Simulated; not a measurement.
**BeGeP2: a single-point run**

Wanted: a converged single-point run for BeGeP2, and a check of what comes out. The structure is shown as the input types it. The cell is built on a prototype (ordering on wurtzite) and needn't be the phase found in nature.

Program: an electronic-structure code. Level of theory: density functional or hybrid calculation with the settings of its input, plane waves (as first typed). These are calculated values, not measurements.

3 further runs of the same task are left out: 1 for a known fault of the program, 2 that didn't finish.

### 1 The starting structure

Symmetry: P3m1, No. 156, trigonal system. The conventional cell has a = 3.657 Å, b = 3.657 Å, c = 6.057 Å, α = 90.00°, β = 90.00°, γ = 120.00°. Be (site symmetry 3m) has 4 P at 2.16 to 2.25 Å as nearest neighbours. Ge (site symmetry 3m) is surrounded by 4 P at 2.27 to 2.36 Å. Around P (site symmetry 3m) lie 1 Be at 2.25 Å and 3 Ge at 2.36 Å. Around P (site symmetry 3m) lie 3 Be at 2.16 Å and 1 Ge at 2.27 Å.

Coordinates:

```cif
data_structure
_symmetry_space_group_name_H-M 'P3m1'
_symmetry_Int_Tables_number 156
_cell_length_a 3.6566
_cell_length_b 3.6566
_cell_length_c 6.0569
_cell_angle_alpha 90.000
_cell_angle_beta 90.000
_cell_angle_gamma 120.000
_cell_volume 70.13
loop_
_atom_site_label
_atom_site_type_symbol
_atom_site_symmetry_multiplicity
_atom_site_Wyckoff_symbol
_atom_site_fract_x
_atom_site_fract_y
_atom_site_fract_z
_atom_site_occupancy
Be1 Be 1 b 0.33333 0.66667 0.97764 1
Ge1 Ge 1 c 0.66667 0.33333 0.52385 1
P1 P 1 b 0.33333 0.66667 0.34978 1
P2 P 1 c 0.66667 0.33333 0.89874 1
```

### 2 Input and run

input.yaml

```yaml
crystal:
  lattice:
    - [3.6565685204, 0.0, 0.0]
    - [-1.8282842602, 3.1666812293, 0.0]
    - [0.0, 0.0, 6.0569398747]
  atoms:
    - { symbol: Be, position: [0.3333333333, 0.6666666667, -0.02236402] }
    - { symbol: Ge, position: [0.6666666667, 0.3333333333, 0.523846411] }
    - { symbol: P, position: [0.3333333333, 0.6666666667, 0.3497775213] }
    - { symbol: P, position: [0.6666666667, 0.3333333333, 0.8987400878] }
kpoints:
  mp_grid: { grid: [1, 1, 1] }
hamiltonian:
  xc: r2scan
scf:
  occupations: { method: fixed }
  n_extra_bands: 5
output:
  forces: true
  stress: true
  eigenvalues: true
```

Started as:

```bash
dft run input.yaml --threads 4 --pin off --max-ram 3686MiB --backend cpu --events-out ev --progress --plain --runs-dir out
```

What happens when this is run?

The program finished normally. It gives a pressure of 39 GPa, which is large; a structure far from rest gives such values too, whatever the setting.

The suspect setting: kpoints.mp_grid.grid is [1, 1, 1]. One k-point can't sample the Brillouin zone of so small a cell.

The test: set kpoints.mp_grid.grid to [6, 6, 4].

Cost: of two timed runs behind this (inputs of 4 atoms), the shorter needed 2.7 s of wall time and the longer 5.2 s, on 4 threads (processor not recorded). Among them: r2SCAN single point, 5.2 s. The program was a development build.
